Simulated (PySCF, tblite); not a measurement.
# C₄H₁₂BGeN: geometry, infrared bands and NMR shifts

What infrared bands and NMR shifts should C₄H₁₂BGeN (`B[N](C)[GeH2][C](=C)C`) show?

The runs use tblite 0.8.0 and PySCF 2.14.0, with density-fitted response routines of our own; the level of theory stands in each step. All values are computed, except where a source is named. Atoms count from 0, in the outputs and in this text.

### Step 1. The molecule as given

19 atoms, charge 0, multiplicity 1; geometry from: force field or distance geometry start.

Bonds of the start (Å): B0–N1 1.54, N1–C2 1.45, N1–Ge3 1.87, Ge3–C4 1.93, C4–C5 1.34, C4–C6 1.49, B0–H7 1.18, B0–H8 1.18, C2–H9 1.11, C2–H10 1.11, C2–H11 1.12, Ge3–H12 1.53, Ge3–H13 1.56, C5–H14 1.09, C5–H15 1.09, C6–H16 1.11, C6–H17 1.11, C6–H18 1.10.

### Step 2. Relaxing the molecule with GFN2-xTB

What the job is given:

```
{"job": {"kind": "relax", "xc": "GFN2-xTB", "basis": "xTB"}, "charge": 0, "multiplicity": 1}
B     -1.396600     0.357500     1.551200
N     -1.533200     0.379700     0.018100
C     -2.779400    -0.256800    -0.372800
Ge    -0.104000    -0.618400    -0.669600
C      1.562400     0.253200    -0.246000
C      1.781600     1.489700    -0.714700
C      2.595500    -0.442100     0.577000
H     -1.419700    -0.655600     2.154200
H     -1.277400     1.373800     2.140900
H     -2.880400    -0.239500    -1.479300
H     -2.858200    -1.311000    -0.028100
H     -3.655600     0.317500     0.029000
H     -0.254600    -0.738300    -2.189700
H     -0.113700    -2.049400    -0.047300
H      1.036800     2.009300    -1.310500
H      2.714100     2.006700    -0.479200
H      2.241900    -1.451500     0.879100
H      2.794600     0.136300     1.501600
H      3.535800    -0.551700     0.008300
```

Command:

```
OMP_NUM_THREADS=1 python probes_run.py task.json out
```

One launch serves the whole session: the jobs run in the order shown.

Standard output:

```text
step      E/eV     max force
  0    -563.39867    1.900
  1    -563.51263    0.922
  2    -563.55029    0.633
  3    -563.56984    0.394
  4    -563.59921    0.438
  5    -563.62127    0.517
  6    -563.66346    0.703
  7    -563.69820    0.630
  8    -563.72937    0.525
  9    -563.76006    0.568
 10    -563.79351    0.664
 11    -563.83263    0.695
 12    -563.88650    0.667
 13    -563.95728    0.789
 14    -564.04404    0.670
 15    -564.13330    0.644
 16    -564.21986    0.609
 17    -564.31205    0.998
 18    -564.16020    2.114
 19    -564.42743    0.930
 20    -564.47163    0.548
 21    -564.52347    0.480
 22    -564.58195    0.549
 23    -564.60579    0.340
 24    -564.63089    0.269
 25    -564.64478    0.344
 26    -564.65459    0.348
 27    -564.66312    0.243
 28    -564.67098    0.194
 29    -564.67792    0.245
 30    -564.68412    0.243
 31    -564.68914    0.115
 32    -564.69124    0.103
 33    -564.69278    0.100
 34    -564.69427    0.121
 35    -564.69577    0.094
 36    -564.69707    0.080
 37    -564.69848    0.100
 38    -564.70051    0.119
 39    -564.70322    0.150
 40    -564.70564    0.114
 41    -564.70687    0.061
 42    -564.70740    0.054
 43    -564.70784    0.065
 44    -564.70844    0.075
 45    -564.70914    0.074
 46    -564.70972    0.061
 47    -564.71014    0.051
 48    -564.71058    0.061
 49    -564.71127    0.100
 50    -564.71237    0.135
 51    -564.71385    0.125
 52    -564.71519    0.081
 53    -564.71603    0.066
 54    -564.71659    0.082
 55    -564.71718    0.100
 56    -564.71782    0.084
 57    -564.71837    0.065
 58    -564.71874    0.040
 59    -564.71900    0.053
 60    -564.71927    0.062
 61    -564.71957    0.048
 62    -564.71991    0.050
 63    -564.72031    0.055
 64    -564.72081    0.069
 65    -564.72148    0.096
 66    -564.72233    0.101
 67    -564.72328    0.085
 68    -564.72422    0.076
 69    -564.72513    0.093
 70    -564.72606    0.106
 71    -564.72706    0.102
 72    -564.72802    0.080
 73    -564.72886    0.069
 74    -564.72955    0.095
 75    -564.73041    0.092
 76    -564.73147    0.077
 77    -564.73315    0.060
 78    -564.73400    0.068
 79    -564.73540    0.073
 80    -564.73651    0.073
 81    -564.73758    0.076
 82    -564.73806    0.125
 83    -564.73889    0.060
 84    -564.73935    0.043
 85    -564.73991    0.062
 86    -564.74050    0.070
 87    -564.74143    0.077
 88    -564.74256    0.087
 89    -564.74400    0.076
 90    -564.74557    0.092
 91    -564.74671    0.106
 92    -564.74254    0.301
 93    -564.74816    0.066
 94    -564.74871    0.062
 95    -564.75047    0.097
 96    -564.75137    0.070
 97    -564.75322    0.062
 98    -564.75410    0.071
 99    -564.75525    0.076
100    -564.75642    0.087
101    -564.75890    0.090
102    -564.76090    0.099
103    -564.76184    0.137
104    -564.76318    0.111
105    -564.76426    0.086
106    -564.76629    0.063
107    -564.76830    0.082
108    -564.76987    0.097
109    -564.77119    0.091
110    -564.77263    0.102
111    -564.77403    0.113
112    -564.77597    0.104
113    -564.77818    0.085
114    -564.78021    0.089
115    -564.78164    0.108
116    -564.78314    0.076
117    -564.78430    0.073
118    -564.78503    0.086
119    -564.78505    0.093
120    -564.78568    0.061
121    -564.78601    0.064
122    -564.78693    0.076
123    -564.78760    0.084
124    -564.78836    0.084
125    -564.78909    0.081
126    -564.78990    0.072
127    -564.79061    0.100
128    -564.79075    0.091
129    -564.79156    0.059
130    -564.79209    0.055
131    -564.79306    0.071
132    -564.79357    0.078
133    -564.79465    0.092
134    -564.79589    0.097
135    -564.79789    0.070
136    -564.79890    0.061
137    -564.79957    0.060
138    -564.80014    0.058
139    -564.80082    0.049
140    -564.80134    0.073
141    -564.80192    0.046
142    -564.80234    0.043
143    -564.80292    0.033
144    -564.80324    0.036
145    -564.80361    0.042
146    -564.80381    0.032
147    -564.80402    0.033
148    -564.80427    0.036
149    -564.80455    0.034
150    -564.80479    0.035
151    -564.80500    0.039
152    -564.80521    0.038
153    -564.80546    0.037
154    -564.80573    0.037
155    -564.80599    0.048
156    -564.80621    0.049
157    -564.80647    0.041
158    -564.80679    0.036
159    -564.80702    0.038
160    -564.80721    0.031
161    -564.80736    0.024
162    -564.80750    0.023
163    -564.80760    0.019
164    -564.80766    0.015
165    -564.80769    0.016
166    -564.80772    0.012
167    -564.80774    0.013
168    -564.80777    0.013
169    -564.80778    0.012
170    -564.80780    0.012
171    -564.80783    0.017
172    -564.80787    0.019
173    -564.80792    0.025
174    -564.80798    0.023
175    -564.80804    0.017
176    -564.80808    0.022
177    -564.80813    0.022
178    -564.80818    0.015
179    -564.80822    0.013
180    -564.80826    0.012
181    -564.80829    0.016
182    -564.80833    0.016
183    -564.80836    0.015
184    -564.80840    0.015
185    -564.80843    0.017
186    -564.80845    0.016
187    -564.80849    0.012
188    -564.80851    0.009
```

Along the way: (not every step is listed)

```csv
step,energy from step 0 (eV),largest force (eV/Å)
0,0.0000,1.9003
1,-0.1140,0.9220
2,-0.1516,0.6330
3,-0.1712,0.3936
4,-0.2005,0.4379
5,-0.2226,0.5169
6,-0.2648,0.7035
7,-0.2995,0.6300
8,-0.3307,0.5251
25,-1.2461,0.3439
42,-1.3087,0.0541
59,-1.3203,0.0529
76,-1.3328,0.0771
93,-1.3495,0.0664
110,-1.3740,0.1015
127,-1.3919,0.1002
144,-1.4046,0.0361
161,-1.4087,0.0238
178,-1.4095,0.0153
183,-1.4097,0.0147
184,-1.4097,0.0149
185,-1.4098,0.0173
186,-1.4098,0.0164
187,-1.4098,0.0123
188,-1.4098,0.0088
```

Distances of close pairs at the start and the end, largest changes first:

```csv
bond,before (Å),after (Å),change (Å)
B0–N1,1.539,1.386,-0.153
Ge3–H13,1.560,1.520,-0.040
Ge3–C4,1.928,1.964,+0.037
C2–H11,1.122,1.088,-0.034
C6–H16,1.111,1.090,-0.021
C6–H17,1.109,1.088,-0.020
C2–H10,1.112,1.095,-0.017
C4–C5,1.340,1.324,-0.016
```

The next job starts from the end point, and lists it.

### Step 3. Infrared spectrum with GFN2-xTB

What the job is given:

```
{"job": {"kind": "ir", "xc": "GFN2-xTB", "basis": "xTB"}, "charge": 0, "multiplicity": 1}
B     -1.420455     0.538202     1.475741
N     -1.475502    -0.176012     0.289069
C     -2.687527    -0.841765    -0.155761
Ge    -0.082673    -0.352530    -0.933170
C      1.610747     0.392557    -0.273311
C      2.066407     1.544619    -0.740531
C      2.325407    -0.406301     0.767724
H     -2.366220     0.603217     2.168019
H     -0.415407     1.068819     1.766522
H     -3.034233    -0.414266    -1.102474
H     -2.501263    -1.908358    -0.319648
H     -3.475501    -0.731660     0.586725
H     -0.553851     0.313626    -2.212127
H     -0.005269    -1.846722    -1.203353
H      1.529490     2.097359    -1.495717
H      2.989316     1.984066    -0.391191
H      1.683977    -0.526987     1.641104
H      3.253668     0.073716     1.072022
H      2.549086    -1.402330     0.382505
```

Standard output:

```text
mode    cm-1     km/mol
  1      36.9      0.35
  2      57.9      0.79
  3      94.9      0.95
  4     118.4      0.27
  5     143.7      0.53
  6     209.7      0.29
  7     249.4      0.84
  8     262.2      0.70
  9     307.3      5.66
 10     329.5     15.03
 11     385.3     20.11
 12     453.4     86.35
 13     478.5      4.09
 14     528.4     24.03
 15     547.4     13.94
 16     637.3     19.45
 17     672.4    101.57
 18     711.0    195.66
 19     817.0    216.72
 20     851.7    125.84
 21     896.1     16.51
 22     900.6     39.25
 23     953.2      4.58
 24    1005.2      2.79
 25    1006.0     81.68
 26    1036.0      1.23
 27    1108.8      0.92
 28    1134.8     22.81
 29    1183.0      8.17
 30    1187.1     26.02
 31    1387.5     71.87
 32    1390.7     57.92
 33    1408.5      1.22
 34    1427.3     57.65
 35    1467.2      7.24
 36    1474.2      5.81
 37    1479.8      7.01
 38    1488.6     12.47
 39    1684.4      1.64
 40    1841.0    315.98
 41    1904.5    550.75
 42    2587.4    169.72
 43    2609.2    225.24
 44    2910.6     54.38
 45    2931.5     43.48
 46    2981.2     22.82
 47    2998.5     14.94
 48    3013.8     40.06
 49    3021.0     37.33
 50    3061.0     33.66
 51    3087.1     44.44
```

Which atoms move in the most intense modes:

```csv
cm⁻¹,km/mol,atoms
672,101.6,"H14 32 %, H15 26 %, H12 18 %, H13 14 %"
711,195.7,"H13 42 %, H12 18 %, H14 18 %, H15 14 %"
817,216.7,"H13 49 %, H12 48 %"
852,125.8,"H8 38 %, H7 35 %, B0 25 %"
1841,316.0,"H13 64 %, H12 35 %"
1904,550.8,"H12 63 %, H13 35 %"
2587,169.7,"H7 61 %, H8 35 %"
2609,225.2,"H8 58 %, H7 31 %, B0 11 %"
```

### Step 4. Nuclear shieldings: PBE0/pcSseg-1

Settings changed since step 3:

```diff
@@ -1,2 +1,2 @@
-{"job": {"kind": "ir", "xc": "GFN2-xTB", "basis": "xTB"}, "charge": 0, "multiplicity": 1}
+{"job": {"kind": "nmr", "xc": "PBE0", "basis": "pcSseg-1"}, "charge": 0, "multiplicity": 1}
 B     -1.420455     0.538202     1.475741
```

Method: GIAO PBE0/pcSseg-1 NMR shielding, non-relativistic, gas phase.

Standard output:

```text
coarse grid: 68104 points
cycle   1  E = -2315.3545646617  dE = -1.389e-01  |g| = 9.447e-01  |ddm| = 3.861e+00
cycle   2  E = -2315.3185663747  dE =  3.600e-02  |g| = 1.006e+00  |ddm| = 1.148e+00
cycle   3  E = -2315.4413242796  dE = -1.228e-01  |g| = 1.265e-01  |ddm| = 7.253e-01
cycle   4  E = -2315.4433707876  dE = -2.047e-03  |g| = 7.203e-02  |ddm| = 1.162e-01
cycle   5  E = -2315.4444291979  dE = -1.058e-03  |g| = 8.994e-03  |ddm| = 5.205e-02
cycle   6  E = -2315.4444490638  dE = -1.987e-05  |g| = 2.141e-03  |ddm| = 1.189e-02
cycle   7  E = -2315.4444502014  dE = -1.138e-06  |g| = 6.151e-04  |ddm| = 2.421e-03
final grid: 144536 points
cycle   8  E = -2315.4444682928  dE = -2.947e-08  |g| = 6.951e-04  |ddm| = 2.146e-03
cycle   9  E = -2315.4444682414  dE =  5.132e-08  |g| = 8.441e-04  |ddm| = 1.444e-03
cycle  10  E = -2315.4444684116  dE = -1.701e-07  |g| = 9.502e-05  |ddm| = 7.579e-04
cycle  11  E = -2315.4444684136  dE = -2.063e-09  |g| = 2.255e-05  |ddm| = 9.205e-05
cycle  12  E = -2315.4444684137  dE = -8.822e-11  |g| = 1.705e-06  |ddm| = 1.544e-05
converged SCF energy = -2315.4444684137

GIAO shielding tensors (ppm)
atom      isotropic    diamagn.    paramagn.     s11        s22        s33       span
  0 B       60.093     200.253    -140.160     26.422     43.876    109.982     83.559
  1 N      127.071     329.800    -202.729      0.137    143.437    237.639    237.502
  2 C      140.760     242.886    -102.126    112.219    124.115    185.946     73.727
  3 Ge    1387.141    2758.236   -1371.096   1309.270   1351.623   1500.529    191.259
  4 C       34.630     265.092    -230.462    -75.680     15.108    164.461    240.140
  5 C       51.145     252.890    -201.745    -61.679     71.120    143.995    205.674
  6 C      158.749     246.750     -88.001    143.597    147.132    185.518     41.921
  7 H       26.615      32.495      -5.880     24.703     26.542     28.600      3.897
  8 H       27.191      34.655      -7.464     24.921     25.581     31.072      6.151
  9 H       28.546      28.311       0.235     24.085     26.557     34.996     10.912
 10 H       28.563      28.573      -0.010     24.152     26.756     34.782     10.630
 11 H       28.143      28.315      -0.171     24.378     26.352     33.700      9.321
 12 H       26.842      31.453      -4.611     20.597     22.418     37.510     16.912
 13 H       26.789      31.093      -4.304     20.943     22.443     36.981     16.038
 14 H       25.976      32.396      -6.420     22.320     23.835     31.773      9.452
 15 H       25.485      30.472      -4.987     22.248     24.896     29.312      7.063
 16 H       29.312      31.069      -1.757     24.655     29.583     33.697      9.043
 17 H       29.643      29.499       0.144     25.954     27.618     35.358      9.404
 18 H       29.507      29.363       0.144     25.117     28.604     34.800      9.683
```

Run time: 56 s. Hardware: 1 thread of Intel Xeon at 2.70GHz, shared host; peak memory 0.85 GiB.

The references, computed at this level on geometries of the same kind, shield at (ppm): 1H TMS 31.72, 13C TMS 186.9, 15N NH3 267.7, 11B BF3·OEt2 100.1, 73Ge GeMe4 1331. Their shielding less the atom's gives the shift. The references are single molecules in the gas phase, so shifts against H2O, NH3, PH3, H3PO4 or CFCl3 are not on the usual liquid scales and can be off by tens of ppm. Atoms listed in one row are averaged.

```csv
atoms,environment,σ (ppm),δ (ppm)
C4,fully substituted alkene carbon,34.6,152.3
C5,terminal =CH2 carbon,51.1,135.8
C2,methyl carbon bonded to N,140.8,46.2
C6,allylic methyl carbon,158.7,28.2
H15,hydrogen on a terminal =CH2 carbon,25.49,6.23
H14,hydrogen on a terminal =CH2 carbon,25.98,5.74
"H12, H13","hydrogen on a germanium bonded to C, N",26.82,4.90
"H7, H8",hydrogen on a boron bonded to N,26.90,4.81
"H9, H10, H11",hydrogen on a methyl carbon bonded to N,28.42,3.30
"H16, H17, H18",hydrogen on an allylic methyl carbon,29.49,2.23
B0,"boron bonded to N, 2 H",60.1,40.0
N1,"nitrogen bonded to C, B, Ge",127.1,140.7
Ge3,"germanium bonded to C, N, 2 H",1387,-56
```

Charges from the same density, by scheme (e):

```csv
atoms,Mulliken,IAO,Hirshfeld,ESP fit
B0,0.15,-0.06,0.07,0.05
N1,-0.82,-0.42,-0.19,0.02
C2,-0.06,-0.30,-0.07,-0.41
Ge3,0.74,0.74,0.39,0.13
C4,-0.67,-0.19,-0.06,0.30
C5,-0.05,-0.30,-0.10,-0.57
C6,-0.16,-0.42,-0.12,-0.53
```

Mayer bond orders: B0–N1 1.35, N1–C2 0.93, N1–Ge3 0.74, Ge3–C4 0.88, C4–C5 1.95, C4–C6 1.04.

### Step 5. What came out

| quantity | value |
| --- | --- |
| strongest single infrared mode (GFN2-xTB) | 1904 cm⁻¹, 551 km/mol |
| zero-point energy (GFN2-xTB) | 92.1 kcal/mol |
| 13C shifts against TMS (PBE0/pcSseg-1) | 152.3, 135.8, 46.2, 28.2 ppm |
| 1H shifts against TMS (PBE0/pcSseg-1, means over atoms taken as alike) | 6.23, 5.74, 4.90, 4.81, 3.30, 2.23 ppm |
| 11B shifts against BF3·OEt2 (PBE0/pcSseg-1) | 40.0 ppm |
| 15N shifts against NH3 (PBE0/pcSseg-1) | 140.7 ppm |
| 73Ge shifts against GeMe4 (PBE0/pcSseg-1) | -56 ppm |

**Reading.** Over 188 steps the energy fell by 1.410 eV; of the close pairs, B0–N1 changed most, 1.539 to 1.386 Å. No mode is imaginary among the 51: a minimum at this level. The strongest single mode, at 1904 cm⁻¹, moves mainly H12 and H13. Unscaled tight-binding wavenumbers are off by several per cent, some by more. Its intensities can rank the bands wrongly. The most deshielded carbon is C4 (fully substituted alkene carbon), at 152.3 ppm: the olefinic region. Spin-orbit coupling is left out, which matters for shieldings and couplings at and beside the heavy atoms.
